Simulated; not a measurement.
A first try at an atomisation energy of CHClF₂, SMILES FC(F)Cl, using the DFT code, driven from Python.

Script `tae.py`:
```python
"""Atomisation energy of CHClF2 at the given geometry."""

from collections import Counter

import dft as az


def total_energy(molecule, charge=0, unpaired=0):
    calc = molecule.calculation().basis(gaussian="def2-SVP").functional("cam_b3lyp")
    if charge:
        calc = calc.charge(charge)
    if unpaired:
        calc = calc.spin("collinear", total=unpaired)
    return calc.report["free_energy_ev"]


def main() -> None:
    system = (
        az.Crystal.molecule()
        .atom("F", [0.0659, -0.5983, 1.2556])
        .atom("C", [0.0764, 0.0399, 0.0273])
        .atom("F", [0.8153, -0.7455, -0.7753])
        .atom("Cl", [-1.4601, 0.213, -0.6596])
        .atom("H", [0.5525, 1.0172, 0.1106])
    )

    # unpaired electrons of the ground-state atoms
    unpaired = {"F": 1, "C": 2, "Cl": 1, "H": 1}
    counts = Counter(site.symbol for site in system.cartesian_sites)
    atom_energy = {s: total_energy(az.Crystal.molecule().atom(s, (0, 0, 0)), 0, unpaired[s]) for s in counts}
    whole = total_energy(system, 0, 0)
    for s, e in atom_energy.items():
        print(f"{s:2s} x{counts[s]}  {e:14.5f} eV")
    print(f"CHClF2: {whole:.5f} eV")
    split = sum(counts[s] * e for s, e in atom_energy.items()) - whole
    print(f"atomisation energy (no zero-point term): {23.060548 * split:.1f} kcal/mol, {split / sum(counts.values()):.3f} eV an atom")


if __name__ == "__main__":
    main()
```

```console
$ python tae.py
Traceback (most recent call last):
  File "tae.py", line 40, in <module>
    main()
    ~~~~^^
  File "tae.py", line 30, in main
    atom_energy = {s: total_energy(az.Crystal.molecule().atom(s, (0, 0, 0)), 0, unpaired[s]) for s in counts}
                      ~~~~~~~~~~~~^^^^^^^^^^^^^^^^^^^^^^^^^^^^^^^^^^^^^^^^^^^^^^^^^^^^^^^^^^
  File "tae.py", line 14, in total_energy
    return calc.report["free_energy_ev"]
           ^^^^^^^^^^^
AttributeError: 'Calculation' object has no attribute 'report'
$ echo $?
1
```

Find the fault and give the corrected script.

The fault: the calculation is never run. Mended:

```diff
--- before
+++ after
@@ -13,3 +13,3 @@
         calc = calc.spin("collinear", total=unpaired)
-    return calc.report["free_energy_ev"]
+    return calc.run(threads=1).report["free_energy_ev"]
```

The mended script runs so:

```console
$ python tae.py
F  x2     -2710.70462 eV
C  x1     -1028.36030 eV
Cl x1    -12517.36520 eV
H  x1       -13.54842 eV
CHClF2: -18998.92884 eV
atomisation energy (no zero-point term): 420.8 kcal/mol, 3.649 eV an atom
```

Reading the output:
- Total energies depend on the basis set; only differences at equal settings carry meaning.
- The geometry is a force-field or estimated start, not a minimum of this method, and the basis set is short of its limit. All parts are taken at fixed geometry, without zero-point energy.
- Run time: 2.6 s on 1 thread of Arm Neoverse V1 (shared host), peak memory 0.18 GiB.
